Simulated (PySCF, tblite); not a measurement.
# C6H11Se radical: geometry, infrared bands and EPR parameters

Wanted: the infrared bands and EPR parameters of C6H11Se radical (`CC1(C)[CH]CC[Se]1`), by calculation.

Programs: tblite 0.8.0 and PySCF 2.14.0, with density-fitted response routines of our own. Each step states its level of theory. These are calculated values for one molecule in the gas phase, unless marked as measured. Atoms count from 0, in the outputs and in this text.

## 1. Starting geometry

18 atoms, charge 0, multiplicity 2; geometry from: force field or distance geometry start.

Bonds of the start (Å): C0–C1 1.51, C1–C2 1.48, C1–C3 1.50, C3–C4 1.49, C4–C5 1.53, C5–Se6 1.96, Se6–C1 1.95, C0–H7 1.11, C0–H8 1.11, C0–H9 1.13, C2–H10 1.11, C2–H11 1.12, C2–H12 1.13, C3–H13 1.12, C4–H14 1.12, C4–H15 1.12, C5–H16 1.11, C5–H17 1.10.

## 2. Geometry optimisation with GFN2-xTB

The job: settings as JSON, then the geometry in Å.

```
{"job": {"kind": "relax", "xc": "GFN2-xTB", "basis": "xTB"}, "charge": 0, "multiplicity": 2}
C     -1.108100     1.247500     1.104900
C     -0.616900     0.258400     0.072400
C     -1.692300    -0.404300    -0.704800
C      0.342100    -0.686700     0.733100
C      1.458900    -1.024700    -0.188200
C      2.185100     0.276400    -0.529300
Se     0.595600     1.298900    -1.048400
H     -0.418600     1.363300     1.971300
H     -1.224300     2.216000     0.576200
H     -2.135300     0.988900     1.494900
H     -1.274000    -0.991000    -1.547400
H     -2.389700    -1.014000    -0.080100
H     -2.345400     0.428400    -1.094500
H     -0.156100    -1.633400     1.053600
H      1.096600    -1.518000    -1.127000
H      2.182800    -1.735400     0.277300
H      2.586600     0.777500     0.373800
H      2.904200     0.158600    -1.349600
```

The run is started by

```console
OMP_NUM_THREADS=1 python probes_run.py task.json out
```

The driver reads the jobs from task.json and runs them one after another.

**Question.** This job is followed by: GFN2-xTB harmonic vibrations, gas phase; UKS B3LYP, def2-TZVP-core on Se, pcH-1 on C H, non-relativistic, mean-field spin-orbit, GIAO. What will the session give for the following? strongest single infrared mode (GFN2-xTB); zero-point energy (GFN2-xTB); g(iso) (B3LYP); ⟨S²⟩; largest a(iso); potential on the surface of density 0.002 e/bohr³, 1st and 99th percentile; property runs in this session.

**Answer**, as computed:

| quantity | value |
| --- | --- |
| strongest single infrared mode (GFN2-xTB) | 1724 cm⁻¹, 131 km/mol |
| zero-point energy (GFN2-xTB) | 95.1 kcal/mol |
| g(iso) (B3LYP) | 3.23424 |
| ⟨S²⟩ | 0.753 (exact 0.75) |
| largest a(iso) | 1H on H17, 64.6 MHz |
| potential on the surface of density 0.002 e/bohr³, 1st and 99th percentile | -0.95 V and 0.83 V |
| property runs in this session | 1, of which 0 failed and 1 gave unsound results |

What this shows: The optimisation took 167 steps and gained 1.609 eV; among the close pairs (by a distance rule), C1–Se6 changed most, from 1.952 to 3.671 Å. The frame itself reshapes: C1···Se6 goes from 1.95 to 3.67 Å. The lowest mode is imaginary (46i cm⁻¹), so the xTB geometry is not a minimum: the zero-point energy counts the real modes alone, and all values at this geometry belong to a saddle point. The strongest single mode, at 1724 cm⁻¹, moves mainly C1 and C3. Unscaled tight-binding wavenumbers are off by several per cent, some by more. Its intensities can rank the bands wrongly. The structure rearranged or came apart on optimisation; the results belong to the end geometry, not to the formula as drawn. Most of the unpaired spin sits on Se6 (0.99 e). The isotropic g lies 1231.9 ppt above the free-electron value. These values are not to be trusted: the run shows nearly degenerate orbitals, where second-order g theory doesn't apply. The hyperfine terms hold no scalar relativity, which the heavier nuclei need. Their spin-orbit part is missing too, as the state is near-degenerate. The conformer search found further structures of the same energy, which may be mirror or relabelled copies of this one.

Wall time of the runs with 18 atoms in the input: PySCF, 5 min. They ran on one thread of Arm Neoverse V2. The times give a sense of scale. The hosts were shared with other jobs.
